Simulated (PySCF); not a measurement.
# C2H8BN (BMe2(NH2)) at HF/6-31G(d,p) (spherical functions)

What is the vertical singlet–triplet gap of C2H8BN (BMe2(NH2)) at HF/6-31G** (spherical functions)? The job is set up through a Python script.

The calculation is run with PySCF 2.14.0.

### 1 The system as given

C2H8BN has 12 atoms, charge 0, and is taken as a singlet. As SMILES, `CB(C)N`. The coordinates come from a GFN2-xTB relaxation.

Bond lengths: B1–C2 1.589 Å, B1–C6 1.589 Å, B1–N10 1.385 Å, C2–H3 1.088 Å, C2–H4 1.089 Å, C2–H5 1.088 Å, C6–H7 1.088 Å, C6–H8 1.089 Å, C6–H9 1.087 Å, N10–H11 1.006 Å, N10–H12 1.006 Å. Some angles: C2–B1–C6 120.9°, C2–B1–N10 119.7°, C6–B1–N10 119.4°, B1–C2–H3 113.2°, B1–C2–H4 110.5°, B1–C2–H5 111.6°, B1–C6–H7 113.0°, B1–C6–H8 110.1°, B1–C6–H9 112.2°, B1–N10–H11 123.8°.

### 2 The energy at HF/6-31G(d,p) (spherical functions)

input.py reads:

```python
# BMe2(NH2)
from pyscf import gto, scf

mol = gto.M(
    atom='''
B   -0.092700  -0.163590   0.003480
C    1.494950  -0.179180   0.058100
H    1.918910  -1.170640  -0.085610
H    1.847800   0.185630   1.021340
H    1.928460   0.476830  -0.693550
C   -0.893300   1.208630  -0.040140
H   -1.936190   1.102440   0.251440
H   -0.885510   1.614410  -1.050990
H   -0.445630   1.965860   0.599020
N   -0.790740  -1.359470  -0.015460
H   -0.350800  -2.264440  -0.006280
H   -1.795250  -1.416480  -0.041350
''',
    basis='6-31g**',
    max_memory=1860,
    spin=0,
    verbose=3,
)

mf = scf.RHF(mol)
mf.conv_tol = 1e-10
mf.kernel()
if not mf.converged:
    mf = mf.newton().run(mf.mo_coeff, mf.mo_occ)

e_final = mf.e_tot
print(f'total energy: {e_final:.8f} hartree')
```

Command:

```sh
OMP_NUM_THREADS=1 python input.py
```

What it wrote:

```text
converged SCF energy = -159.604125000188
total energy: -159.60412500 hartree
```

Wall time 1.7 s (1 thread of Arm Neoverse V2, shared host); peak memory 0.18 GiB.

### 3 The triplet

start.xyz reads:

```xyz
12
C2H8BN
B     -0.092700    -0.163590     0.003480
C      1.494950    -0.179180     0.058100
H      1.918910    -1.170640    -0.085610
H      1.847800     0.185630     1.021340
H      1.928460     0.476830    -0.693550
C     -0.893300     1.208630    -0.040140
H     -1.936190     1.102440     0.251440
H     -0.885510     1.614410    -1.050990
H     -0.445630     1.965860     0.599020
N     -0.790740    -1.359470    -0.015460
H     -0.350800    -2.264440    -0.006280
H     -1.795250    -1.416480    -0.041350
```

input.py reads:

```python
from pyscf import gto, scf

system = gto.Mole()
system.atom = 'start.xyz'
system.basis = '6-31g**'
system.verbose = 3
system.spin = 2
system.max_memory = 1860
system.charge = 0
system.build()

mf = scf.UHF(system)
mf.conv_tol = 1e-10
mf.kernel()
if not mf.converged:
    mf = mf.newton().run(mf.mo_coeff, mf.mo_occ)

etot = mf.e_tot
print('Final energy', etot)
```

Command:

```sh
OMP_NUM_THREADS=1 python input.py
```

What it wrote:

```text
WARN: HOMO 0.0966375015121566 >= LUMO -0.320657614110103

WARN: HOMO -0.0860456632252857 >= LUMO -0.0944589612312576

converged SCF energy = -159.311141133069  <S^2> = 2.0158147  2S+1 = 3.0105247
Final energy -159.31114113306944
```

Wall time 3.6 s (1 thread of Arm Neoverse V2, shared host); peak memory 0.18 GiB.

### 4 What came out

Level: HF/6-31G** (spherical functions).

| quantity | value |
| --- | --- |
| singlet: total energy | -159.60413 Eh |
| singlet: dipole moment | 1.40 D |
| singlet: HOMO energy | -11.35 eV |
| singlet: LUMO energy | 5.69 eV |
| singlet: HOMO–LUMO gap | 17.04 eV |
| triplet: total energy | -159.31114 Eh |
| triplet: dipole moment | 0.34 D |
| triplet: HOMO energy (highest over α and β) | -3.18 eV |
| triplet: LUMO energy (lowest over α and β) | -1.61 eV |
| triplet: ⟨S²⟩ | 2.016 |
| vertical energy of the triplet above the singlet | 7.972 eV |

**Reading.** At this shape the triplet lies 7.97 eV (769 kJ/mol) above the singlet. Mulliken charges (triplet) run from -0.77 on N10 to +0.26 on H12; they depend strongly on the basis.
